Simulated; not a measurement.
# MoW4: one candidate of a structure search, part 4 of 4

Where does this trial cell of MoW4 go when cell and atoms are let free?

DFT PBE, scalar-relativistic, plane waves, PAW.

### Step 6. Changing settings: mp_grid.shift [0.5, 0.5, 0.5]

The input, input.yaml:

```yaml
crystal:
  lattice:
    - [1.5003621221, 0.8662344751, 10.5814812859]
    - [-1.5003621221, 0.8662344751, 10.5814812859]
    - [0.0, -1.7324689501, 10.5814812859]
  atoms:
    - { symbol: Mo, position: [0.0, 0.0, 0.0] }
    - { symbol: W, position: [0.2002120126, 0.2002120126, 0.2002120126] }
    - { symbol: W, position: [0.7997879874, 0.7997879874, 0.7997879874] }
    - { symbol: W, position: [0.3995137581, 0.3995137581, 0.3995137581] }
    - { symbol: W, position: [0.6004862419, 0.6004862419, 0.6004862419] }
basis:
  ecutwfc: 420
kpoints:
  mp_grid: { grid: [12, 12, 12], shift: [0.5, 0.5, 0.5] }
hamiltonian:
  xc: pbe
scf:
  occupations: { method: gaussian, width: 0.1 }
output:
  forces: true
  eigenvalues: true
  stress: true
```

Launch:

```
$ dft run input.yaml --threads 1 --pin off --max-ram 2560MiB --backend cpu --events-out ev --progress --plain --runs-dir out
```

Standard output (excerpt; [...] marks lines left out):

```text
Warning: RAYON_NUM_THREADS=1 ignored (pool sized by the plan → 1); use --threads N
[...]
Pseudopotentials: kind: paw
Pseudopotential: Mo, paw, valence charge 14, recommended cutoff 420 eV (normal), Mo.paw
Pseudopotential: W, paw, valence charge 14, recommended cutoff 420 eV (normal), W.paw
Functional definition: PBE
[...]
Crystal: 5 atoms, lattice volume = 82.514 Å³
[...]
  atom   2  W     -0.00000000    -0.00000000    -0.00215317
  atom   3  W      0.00000000     0.00000000     0.00215317
  atom   4  W      0.00000000    -0.00000000    -0.00219094
  atom   5  W     -0.00000000     0.00000000     0.00219094
[...]
--- Stress (GPa, compression-positive) ---
       -0.008872       0.000000       0.000000
        0.000000      -0.008872       0.000000
        0.000000       0.000000       0.059209
  P = ⅓ Tr σ = 0.0138 GPa (0.138 kbar)
--- Band table (eV; the first three rows and the last of 182) ---
[...]
```

Run time: 25 s. Hardware: 1 thread of AMD EPYC 7R43 (Zen 3), shared host; peak memory 0.71 GiB.

```
    run     ending  energy change  pressure (GPa)  gap (eV)  force (eV/Å)  cycles     time
 step 5  converged              0             0.0      0.00          0.00       -  3.4 min
variant  converged  +0.1 meV/atom             0.0      0.00          0.00       6     25 s
```

Changing the k-point mesh hardly moves the energy: +0.1 meV/atom.

### Step 7. What came out

What follows sums up all 4 parts. Changes of volume or cell count from the first structure of part 1.

| quantity | value |
| --- | --- |
| symmetry at the end (tolerance 0.05 Å) | space group R-3m (No. 166) |
| conventional cell | a = 3.001 Å, b = 3.001 Å, c = 31.744 Å, α = 90.00°, β = 90.00°, γ = 120.00° |
| volume | 16.50 Å³/atom |
| energy over the elements | +0.40 eV/atom |
| gap on the mesh | none (metal) |

The space group R-3m (No. 166) is kept, and the volume per atom shrinks by 5.5 % from the first guess. The formation energy is positive, so the separate elements lie lower. No finished test with a distortion of lower symmetry is shown, so the end may be a saddle point. The runs treat W without spin-orbit coupling. Other magnetic orders were not searched.
